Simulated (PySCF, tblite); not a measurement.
**C3H13B3P2: geometry, infrared bands and NMR shifts**

What infrared bands and NMR shifts should C3H13B3P2 (`BPBPB(C)CC`) show?

The runs use tblite 0.8.0 and PySCF 2.14.0, with density-fitted response routines of our own; the level of theory stands in each step. All values are computed, except where a source is named. Atoms count from 0, in the outputs and in this text.

## Step 1: The molecule as given

21 atoms, charge 0, multiplicity 1; geometry from: force field or distance geometry start.

Bonds of the start (Å): B0–P1 1.94, P1–B2 1.93, B2–P3 1.92, P3–B4 1.94, B4–C5 1.59, B4–C6 1.59, C6–C7 1.49, B0–H8 1.17, B0–H9 1.18, P1–H10 1.47, B2–H11 1.20, P3–H12 1.46, C5–H13 1.11, C5–H14 1.12, C5–H15 1.09, C6–H16 1.12, C6–H17 1.11, C7–H18 1.11, C7–H19 1.12, C7–H20 1.13.

## Step 2: Relaxing the molecule with GFN2-xTB

Job settings and geometry (Å):

```
{"job": {"kind": "relax", "xc": "GFN2-xTB", "basis": "xTB"}, "charge": 0, "multiplicity": 1}
B      4.476200     1.317700     0.018200
P      3.923000    -0.507600    -0.329200
B      2.057500    -0.610700    -0.794100
P      0.822800    -0.181700     0.617400
B     -1.029800    -0.381600     0.075500
C     -1.746900    -1.688800     0.634700
C     -1.792500     1.001300    -0.123500
C     -3.272300     0.850000    -0.266000
H      3.828000     2.212000    -0.378900
H      5.597900     1.531300     0.315500
H      4.014000    -1.178500     0.980600
H      1.723700    -1.300100    -1.712000
H      1.084000    -0.914900     1.853600
H     -1.242400    -2.602300     0.249800
H     -1.646700    -1.598100     1.747600
H     -2.801200    -1.757900     0.371400
H     -1.536000     1.627800     0.774100
H     -1.419200     1.567800    -0.997900
H     -3.720400     0.070700     0.378900
H     -3.599400     0.738000    -1.328500
H     -3.729100     1.822700     0.067100
```

The run is started by

```
OMP_NUM_THREADS=1 python probes_run.py task.json out
```

One launch serves the whole session: the jobs run in the order shown.

**Question.** This job is followed by: GFN2-xTB harmonic vibrations, gas phase; GIAO PBE0/pcSseg-1 NMR shielding, non-relativistic, gas phase. Predict these results of the whole session: strongest single infrared mode (GFN2-xTB); zero-point energy (GFN2-xTB); ¹³C shifts against TMS (PBE0/pcSseg-1); ¹H shifts against TMS (PBE0/pcSseg-1, means over atoms taken as alike); ¹¹B shifts against BF3·OEt2 (PBE0/pcSseg-1); ³¹P shifts against H3PO4 (PBE0/pcSseg-1).

The runs gave:

| quantity | value |
| --- | --- |
| strongest single infrared mode (GFN2-xTB) | 1019 cm⁻¹, 178 km/mol |
| zero-point energy (GFN2-xTB) | 99.2 kcal/mol |
| ¹³C shifts against TMS (PBE0/pcSseg-1) | 23.8, 14.1, 12.0 ppm |
| ¹H shifts against TMS (PBE0/pcSseg-1, means over atoms taken as alike) | 8.03, 7.59, 5.05, 4.16, 1.79, 1.18, 1.14 ppm |
| ¹¹B shifts against BF3·OEt2 (PBE0/pcSseg-1) | 86.2, 67.8, 65.6 ppm |
| ³¹P shifts against H3PO4 (PBE0/pcSseg-1) | -19.8, -54.5 ppm |

What this shows: Relaxing lowered the energy by 2.056 eV in 201 steps; the close pair that moved most is B0–P1, from 1.939 to 1.802 Å. No mode is imaginary among the 57: a minimum at this level. GFN2-xTB is a fitted tight-binding method: band positions and strengths are rough. Its intensities can rank the bands wrongly. At PBE0/pcSseg-1: The largest span, 333 ppm, is at P1, where the paramagnetic term is -634 ppm.

Wall time with 21 atoms in the input: PBE0/pcSseg-1 NMR shielding in PySCF, 1.7 min, on one thread of Intel Xeon at 2.5 GHz. The hosts were shared with other jobs, which can slow a run.
